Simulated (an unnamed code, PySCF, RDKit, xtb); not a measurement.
# Which structure has the formula CH9GeSSi+?, part 2 of 3

Only the formula CH9GeSSi+ is given (charge +1). Aim: find the structure of lowest free energy at 200 K, then its properties.

xtb, the unnamed code and PySCF; isolated molecules. Earlier steps stand in the parts before.

## Step 7: Are they minima? Harmonic frequencies

The lowest few in one piece go on as finalists (c262a, c076d drop out). Harmonic vibrations at B3LYP/6-31G* test each finalist and give the zero-point energy and the thermal terms. The first, c671b:

input.yaml reads:

```yaml
crystal:
  periodic: [false, false, false]
  atoms:
    - symbol: C
      position_ang: [1.199207, 3.232930, -0.142019]
    - symbol: Ge
      position_ang: [-1.552189, -1.133161, 1.336349]
    - symbol: S
      position_ang: [0.399159, 0.138820, 0.847918]
    - symbol: Si
      position_ang: [-0.299326, 2.288766, 0.432581]
    - symbol: H
      position_ang: [0.908800, 4.281264, -0.290664]
    - symbol: H
      position_ang: [1.582656, 2.857525, -1.096367]
    - symbol: H
      position_ang: [2.002852, 3.209942, 0.600779]
    - symbol: H
      position_ang: [-1.382949, 2.117134, -0.557390]
    - symbol: H
      position_ang: [-0.812005, 2.617566, 1.777590]
    - symbol: H
      position_ang: [0.603823, -0.285904, -0.419688]
    - symbol: H
      position_ang: [-2.569489, -0.698437, 0.274460]
    - symbol: H
      position_ang: [-1.837171, -0.655809, 2.762796]
    - symbol: H
      position_ang: [-1.007424, -2.557308, 1.197790]
basis:
  gaussian:
    orbitals: 6-31G_st_-spherical.json
total_charge: 1
hamiltonian:
  xc: {name: B3LYP}
scf:
  lower_state_search: off
phonons: {}
```

The basis set 6-31G* is read from a file made from the Basis Set Exchange's data (not shown).

Command:

```sh
$ dft run input.yaml --threads 2 --pin off --max-ram 4350MiB --events-out events.jsonl --progress --plain --runs-dir runs
```

What it wrote, shortened:

```text
Warning: RAYON_NUM_THREADS=2 ignored (pool sized by the plan → 2); use --threads N
Functional definition: B3LYP
  name "B3LYP"
[...]
1157 factors; integrals over basis functions are off by at most 6.3e-4 eV
[...]
mean field -76402.34092733 eV, -2807.7342417126 hartree, gradient 4.9e-6 eV, S^2 0.000000; 0 other end points of the search recorded, 0 dependent functions left out
[...]
Atom 12 at    -1.007424    -2.557308     1.197790 Å, force    -0.000014     0.001087    -0.000058 eV/Å
Dipole moment:     0.083591     0.226606    -0.291080 e Å
Vibrations: 31.43 64.60 75.02 150.24 159.01 317.39 372.86 460.58 483.20 550.47 566.37 684.58 703.88 747.84 787.49 832.85 850.66 854.88 901.82 912.61 951.81 1345.65 1473.61 1475.13 2172.90 2211.93 2219.78 2303.47 2328.82 2672.62 3054.55 3128.56 3152.01 cm⁻¹, zero-point energy 2.417604 eV
Checks for a lower state left out: stability, starts, cluster_reference, orbital_swaps, neighbouring_geometries, increment
```

Run time: 4.4 min. Hardware: 2 threads of Intel Xeon Platinum 8259CL at 2.50GHz (Skylake/Cascade Lake), shared host; peak memory 0.24 GiB.

## Step 8: Thermal terms of the finalists

At 200 K and 1 atm, ideal gas, rigid rotor and harmonic oscillator:

```
label                  SMILES     spin  point group  lowest mode (cm⁻¹)  zero-point (kcal/mol)  G − E (kcal/mol)
c671b      C[SiH2][SH+][GeH3]  singlet           C1                  31                   55.8              42.0
c671a      C[SiH2][SH+][GeH3]  singlet           C1                  30                   55.7              42.0
c240b  [CH3][GeH2][SH+][SiH3]  singlet           C1                  23                   55.9              42.1
c240a  [CH3][GeH2][SH+][SiH3]  singlet           C1                  22                   55.9              42.0
```

Chiral structures get −RT ln 2 for their mirror image.

## Step 9: The final energy

Each finalist gets a single point at CCSD(T)/def2-SVP + MP2/def2-TZVPP - MP2/def2-SVP.

c671b, CCSD(T)/def2-SVP:

input.yaml reads:

```yaml
crystal:
  periodic: [false, false, false]
  atoms:
    - {symbol: C, position_ang: [1.199207, 3.232930, -0.142019]}
    - {symbol: Ge, position_ang: [-1.552189, -1.133161, 1.336349]}
    - {symbol: S, position_ang: [0.399159, 0.138820, 0.847918]}
    - {symbol: Si, position_ang: [-0.299326, 2.288766, 0.432581]}
    - {symbol: H, position_ang: [0.908800, 4.281264, -0.290664]}
    - {symbol: H, position_ang: [1.582656, 2.857525, -1.096367]}
    - {symbol: H, position_ang: [2.002852, 3.209942, 0.600779]}
    - {symbol: H, position_ang: [-1.382949, 2.117134, -0.557390]}
    - {symbol: H, position_ang: [-0.812005, 2.617566, 1.777590]}
    - {symbol: H, position_ang: [0.603823, -0.285904, -0.419688]}
    - {symbol: H, position_ang: [-2.569489, -0.698437, 0.274460]}
    - {symbol: H, position_ang: [-1.837171, -0.655809, 2.762796]}
    - {symbol: H, position_ang: [-1.007424, -2.557308, 1.197790]}
basis:
  gaussian:
    orbitals: def2-SVP
total_charge: 1
correlation:
  method: ccsd_t
  frozen_orbitals: {S: 5, Si: 5, C: 1, H: 0, Ge: 9}
```

Command:

```sh
$ dft run input.yaml --threads 2 --pin off --max-ram 4350MiB --events-out events.jsonl --progress --plain --runs-dir runs
```

What it wrote, shortened:

```text
Warning: RAYON_NUM_THREADS=2 ignored (pool sized by the plan → 2); use --threads N
Functional definition: HF
  name "HF"
[...]
1252 factors; integrals over basis functions are off by at most 1.4e-3 eV
[...]
mean field -76306.85412665 eV, -2804.2251665109 hartree, gradient 3.2e-6 eV, S^2 0.000000; 0 other end points of the search recorded, 0 dependent functions left out
20 core orbitals not correlated: weight in the atoms' cores, before any rotation towards them, 1.000 or more for the frozen orbitals, at most 0.000 for the correlated occupied ones
reference -76306.85412665 eV, -2804.2251665109 hartree; 18, 18 occupied and 89, 89 virtual orbitals, 1252 factors
second order -16.60494283 eV of doubles, -0.00000000 eV of singles
cycle   1  -17.60557736 eV  change    -1.0e0 eV  update   9.7e-2
[...]
cycle   8  -18.27987965 eV  change   -2.4e-5 eV  update   3.9e-5
perturbative correction -0.50986857 eV, -0.0187373242 hartree
Total energy: -76325.64387486 eV, -2804.9156770216 hartree
```

Wall time 15 s (2 threads of Intel Xeon Platinum 8259CL at 2.50GHz (Skylake/Cascade Lake), shared host); peak memory 0.7 GiB.

## Step 10: c671b at MP2/def2-TZVPP

Edit input.yaml of step 9 so:

```diff
@@ -18,6 +18,6 @@
   gaussian:
-    orbitals: def2-SVP
+    orbitals: def2-TZVPP
 total_charge: 1
 correlation:
-  method: ccsd_t
+  method: mp2
   frozen_orbitals: {S: 5, Si: 5, C: 1, H: 0, Ge: 9}
```

Command:

```sh
$ dft run input.yaml --threads 2 --pin off --max-ram 4350MiB --events-out events.jsonl --progress --plain --runs-dir runs
```

What it wrote, shortened:

```text
Warning: RAYON_NUM_THREADS=2 ignored (pool sized by the plan → 2); use --threads N
[... 2 set-up lines as earlier in the session ...]
[...]
1664 factors; integrals over basis functions are off by at most 1.0e-3 eV
[...]
mean field -76321.91864969 eV, -2804.7787775217 hartree, gradient 1.7e-6 eV, S^2 0.000000; 0 other end points of the search recorded, 0 dependent functions left out
20 core orbitals not correlated: weight in the atoms' cores, before any rotation towards them, 1.000 or more for the frozen orbitals, at most 0.000 for the correlated occupied ones
reference -76321.91864969 eV, -2804.7787775217 hartree; 18, 18 occupied and 251, 251 virtual orbitals, 1664 factors
second order -20.07153197 eV of doubles, -0.00000000 eV of singles
Total energy: -76341.99018166 eV, -2805.5163927165 hartree
```

It took 11 s on 2 threads of Intel Xeon Platinum 8259CL at 2.50GHz (Skylake/Cascade Lake), shared host; peak memory 0.8 GiB.

## Step 11: c671a at CCSD(T)/def2-SVP

input.yaml reads:

```yaml
crystal:
  periodic: [false, false, false]
  atoms:
    - {symbol: C, position_ang: [-0.646693, -1.310382, 2.294435]}
    - {symbol: Ge, position_ang: [-0.727682, -2.048804, -1.850726]}
    - {symbol: S, position_ang: [1.115459, -2.494979, -0.418409]}
    - {symbol: Si, position_ang: [0.994009, -1.129454, 1.427737]}
    - {symbol: H, position_ang: [-1.491878, -1.010782, 1.666973]}
    - {symbol: H, position_ang: [-0.638480, -0.649532, 3.171667]}
    - {symbol: H, position_ang: [-0.811603, -2.330554, 2.656649]}
    - {symbol: H, position_ang: [1.234817, 0.162890, 0.755957]}
    - {symbol: H, position_ang: [2.166963, -1.627562, 2.171165]}
    - {symbol: H, position_ang: [0.692721, -3.663808, 0.114453]}
    - {symbol: H, position_ang: [-1.963996, -2.123845, -0.946746]}
    - {symbol: H, position_ang: [-0.355124, -0.647579, -2.342931]}
    - {symbol: H, position_ang: [-0.578836, -3.184645, -2.865905]}
basis:
  gaussian: {orbitals: def2-SVP}
total_charge: 1
correlation: {method: ccsd_t, frozen_orbitals: {S: 5, Si: 5, C: 1, H: 0, Ge: 9}}
```

Command:

```sh
$ dft run input.yaml --threads 2 --pin off --max-ram 4350MiB --events-out events.jsonl --progress --plain --runs-dir runs
```

What it wrote, shortened:

```text
Warning: RAYON_NUM_THREADS=2 ignored (pool sized by the plan → 2); use --threads N
[... 2 set-up lines as earlier in the session ...]
[...]
1252 factors; integrals over basis functions are off by at most 1.4e-3 eV
[...]
mean field -76306.81126539 eV, -2804.2235913888 hartree, gradient 4.7e-6 eV, S^2 0.000000; 0 other end points of the search recorded, 0 dependent functions left out
20 core orbitals not correlated: weight in the atoms' cores, before any rotation towards them, 1.000 or more for the frozen orbitals, at most 0.000 for the correlated occupied ones
reference -76306.81126539 eV, -2804.2235913888 hartree; 18, 18 occupied and 89, 89 virtual orbitals, 1252 factors
second order -16.60973939 eV of doubles, -0.00000000 eV of singles
cycle   1  -17.61030960 eV  change    -1.0e0 eV  update   9.7e-2
[...]
cycle   8  -18.28485652 eV  change   -2.0e-5 eV  update   3.5e-5
perturbative correction -0.51084268 eV, -0.0187731221 hartree
Total energy: -76325.60696459 eV, -2804.9143205941 hartree
```

Wall time 14 s (2 threads of Intel Xeon Platinum 8259CL at 2.50GHz (Skylake/Cascade Lake), shared host); peak memory 0.7 GiB.

## Step 12: The ranking

Energies in kcal/mol from c671b; G adds the thermal terms to the CCSD(T)/def2-SVP + MP2/def2-TZVPP - MP2/def2-SVP energy. The columns left of the relaxed level are at the tight-binding geometries.

```
label                  SMILES     spin  GFN2-xTB  HF/STO-3G  r2SCAN-D4/def2-SVP  B3LYP/6-31G*  HF/def2-SVP  MP2/def2-SVP  CCSD(T)/def2-SVP + MP2/def2-TZVPP - MP2/def2-SVP    G  share at equilibrium     T1
c671b      C[SiH2][SH+][GeH3]  singlet       0.0        0.0                 0.0           0.0          0.0           0.0                                               0.0  0.0                88.2 %  0.010
c671a      C[SiH2][SH+][GeH3]  singlet      -0.2        0.7                 1.0           0.9          1.0           0.9                                               0.9  0.8                11.1 %  0.010
c240b  [CH3][GeH2][SH+][SiH3]  singlet      -3.6        3.1                 2.9           2.4          2.4           2.5                                               1.9  2.0                 0.6 %  0.010
c240a  [CH3][GeH2][SH+][SiH3]  singlet      -2.6        3.2                 3.6           3.2          3.3           3.2                                               2.6  2.6                 0.1 %  0.010
```

Lowest found: c671b, `C[SiH2][SH+][GeH3]`, a singlet of point group C1. Bond lengths: Ge2–S3 2.380 Å, C1–Si4 1.862 Å, S3–Si4 2.298 Å, C1–H5 1.098 Å, C1–H6 1.095 Å, C1–H7 1.095 Å, Si4–H8 1.478 Å, Si4–H9 1.476 Å, S3–H10 1.352 Å, Ge2–H11 1.533 Å, Ge2–H12 1.531 Å, Ge2–H13 1.531 Å. Some angles: Ge2–S3–Si4 106.7°, C1–Si4–S3 106.6°, Ge2–S3–H10 98.5°, Si4–S3–H10 99.8°, S3–Ge2–H11 104.5°, S3–Ge2–H12 100.2°, S3–Ge2–H13 100.8°, C1–Si4–H8 116.3°, C1–Si4–H9 116.6°, S3–Si4–H8 103.6°.

```xyz
13

C     1.1992    3.2329   -0.1420
Ge   -1.5522   -1.1332    1.3363
S     0.3992    0.1388    0.8479
Si   -0.2993    2.2888    0.4326
H     0.9088    4.2813   -0.2907
H     1.5827    2.8575   -1.0964
H     2.0029    3.2099    0.6008
H    -1.3829    2.1171   -0.5574
H    -0.8120    2.6176    1.7776
H     0.6038   -0.2859   -0.4197
H    -2.5695   -0.6984    0.2745
H    -1.8372   -0.6558    2.7628
H    -1.0074   -2.5573    1.1978
```

## Step 13: Density, orbitals and dipole (PBE0/def2-SVPD)

input.yaml reads:

```yaml
crystal:
  periodic: [false, false, false]
  atoms:
    - symbol: C
      position_ang: [1.199207, 3.232930, -0.142019]
    - symbol: Ge
      position_ang: [-1.552189, -1.133161, 1.336349]
    - symbol: S
      position_ang: [0.399159, 0.138820, 0.847918]
    - symbol: Si
      position_ang: [-0.299326, 2.288766, 0.432581]
    - symbol: H
      position_ang: [0.908800, 4.281264, -0.290664]
    - symbol: H
      position_ang: [1.582656, 2.857525, -1.096367]
    - symbol: H
      position_ang: [2.002852, 3.209942, 0.600779]
    - symbol: H
      position_ang: [-1.382949, 2.117134, -0.557390]
    - symbol: H
      position_ang: [-0.812005, 2.617566, 1.777590]
    - symbol: H
      position_ang: [0.603823, -0.285904, -0.419688]
    - symbol: H
      position_ang: [-2.569489, -0.698437, 0.274460]
    - symbol: H
      position_ang: [-1.837171, -0.655809, 2.762796]
    - symbol: H
      position_ang: [-1.007424, -2.557308, 1.197790]
basis:
  gaussian: {orbitals: def2-SVPD}
total_charge: 1
hamiltonian: {xc: pbe0}
output: {forces: true, orbitals: {seedname: orbitals}}
```

Command:

```sh
$ dft run input.yaml --threads 2 --pin off --max-ram 4350MiB --events-out events.jsonl --progress --plain --runs-dir runs
```

What it wrote, shortened:

```text
Warning: RAYON_NUM_THREADS=2 ignored (pool sized by the plan → 2); use --threads N
Functional definition: PBE0
  name "PBE0"
[...]
1756 factors; integrals over basis functions are off by at most 1.3e-3 eV
[...]
mean field -76379.72643333 eV, -2806.9031743870 hartree, gradient 6.3e-5 eV, S^2 0.000000; 0 other end points of the search recorded, 0 dependent functions left out
[...]
Atom 8 at    -0.812005     2.617566     1.777590 Å, force    -0.035085     0.020956     0.149863 eV/Å
Atom 9 at     0.603823    -0.285904    -0.419688 Å, force    -0.038693    -0.002001    -0.134070 eV/Å
Atom 10 at    -2.569489    -0.698437     0.274460 Å, force     0.096196    -0.028654     0.089036 eV/Å
Atom 11 at    -1.837171    -0.655809     2.762796 Å, force     0.040484    -0.023291    -0.113097 eV/Å
Atom 12 at    -1.007424    -2.557308     1.197790 Å, force    -0.023091     0.124033     0.008699 eV/Å
Dipole moment:     0.110391     0.223915    -0.257247 e Å
```

It took 8.7 s on 2 threads of Intel Xeon Platinum 8259CL at 2.50GHz (Skylake/Cascade Lake), shared host; peak memory 0.59 GiB.

## Step 14: Frequencies after a tight-binding relaxation (GFN2-xTB)

start.xyz reads:

```xyz
13
c671b
C      1.199207     3.232930    -0.142019
Ge    -1.552189    -1.133161     1.336349
S      0.399159     0.138820     0.847918
Si    -0.299326     2.288766     0.432581
H      0.908800     4.281264    -0.290664
H      1.582656     2.857525    -1.096367
H      2.002852     3.209942     0.600779
H     -1.382949     2.117134    -0.557390
H     -0.812005     2.617566     1.777590
H      0.603823    -0.285904    -0.419688
H     -2.569489    -0.698437     0.274460
H     -1.837171    -0.655809     2.762796
H     -1.007424    -2.557308     1.197790
```

Command:

```sh
$ xtb start.xyz --gfn 2 --ohess tight --chrg 1
```

What it wrote, shortened:

```text
[...]
         ::                     SUMMARY                     ::
         :::::::::::::::::::::::::::::::::::::::::::::::::::::
         :: total energy             -13.235877198099 Eh    ::
         :: gradient norm              0.000106149102 Eh/a0 ::
         :: HOMO-LUMO gap              5.051614402641 eV    ::
         ::.................................................::
         :: SCC energy               -13.353262813519 Eh    ::
         :: -> isotropic ES            0.095247302104 Eh    ::
         :: -> anisotropic ES         -0.007532283379 Eh    ::
         :: -> anisotropic XC         -0.005123102159 Eh    ::
         :: -> dispersion             -0.007344969393 Eh    ::
         :: repulsion energy           0.117385615420 Eh    ::
         :: add. restraining           0.000000000000 Eh    ::
         :: total charge               1.000000000000 e     ::
         :::::::::::::::::::::::::::::::::::::::::::::::::::::
[...]
          | TOTAL ENERGY              -13.235877198105 Eh   |
          | TOTAL ENTHALPY            -13.141899758312 Eh   |
          | TOTAL FREE ENERGY         -13.187761058100 Eh   |
          | GRADIENT NORM               0.000106096650 Eh/α |
[...]
```

(Continued in part 3 of 3.)
